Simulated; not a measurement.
# RbFeCl3: the cost of one run

Computed with an electronic-structure code (DFT PBE, scalar-relativistic, plane waves, PAW, unless a step's input says otherwise).

## 1. Starting point

The structure is cubic, space group Pm-3m (No. 221). The conventional cell has a = 4.930 Å, b = 4.930 Å, c = 4.930 Å, α = 90.00°, β = 90.00°, γ = 90.00°. Rb (site symmetry m-3m) has 12 Cl at 3.49 Å as nearest neighbours. Around Fe (site symmetry m-3m) lie 6 Cl at 2.47 Å. Cl (site symmetry 4/mmm) has 2 Fe at 2.47 Å and 4 Rb at 3.49 Å as nearest neighbours.

Coordinates:

```
Rb Fe Cl
1.0
     4.93012    0.00000    0.00000
     0.00000    4.93012    0.00000
     0.00000    0.00000    4.93012
Rb Fe Cl
1 1 3
Direct
  0.50000 0.50000 0.50000
  0.00000 0.00000 0.00000
  0.50000 0.00000 0.00000
  0.00000 0.50000 0.00000
  0.00000 0.00000 0.50000
```

This is candidate A: structure listed in a database for this formula (Pm-3m, No. 221).

(A quick probe on a coarse mesh, which set the mesh and smearing, is not shown.)

## 3. The relaxation (candidate A)

The input, input.yaml:

```yaml
crystal:
  lattice:
    - [4.93012219, 0.0, 0.0]
    - [0.0, 4.93012219, 0.0]
    - [0.0, 0.0, 4.93012219]
  atoms:
    - { symbol: Rb, position: [0.5, 0.5, 0.5] }
    - { symbol: Fe, position: [0.0, 0.0, 0.0], spin: 3.84 }
    - { symbol: Cl, position: [0.5, 0.0, 0.0] }
    - { symbol: Cl, position: [0.0, 0.5, 0.0] }
    - { symbol: Cl, position: [0.0, 0.0, 0.5] }
basis:
  ecutwfc: 420
kpoints:
  mp_grid: { grid: [8, 8, 8] }
hamiltonian:
  xc: pbe
scf:
  occupations: { method: gaussian, width: 0.1 }
output:
  forces: true
  stress: true
  eigenvalues: true
  populations: true
magnetization:
  spin_polarized: true
relax:
  adjacent_minimum: "off"
  f_tol: 0.01
  max_steps: 80
  cell: { stress_tol: 0.05 }
```

Started as:

```
> dft run input.yaml --threads 1 --pin off --max-ram 2560MiB --backend cpu --events-out ev --progress --plain --runs-dir out
```

**Question.** How long does this run take on 1 thread of AMD EPYC 9R45 (Zen 5), shared host, and how much memory does it need?

About 21 s, with a peak of 0.6 GiB.
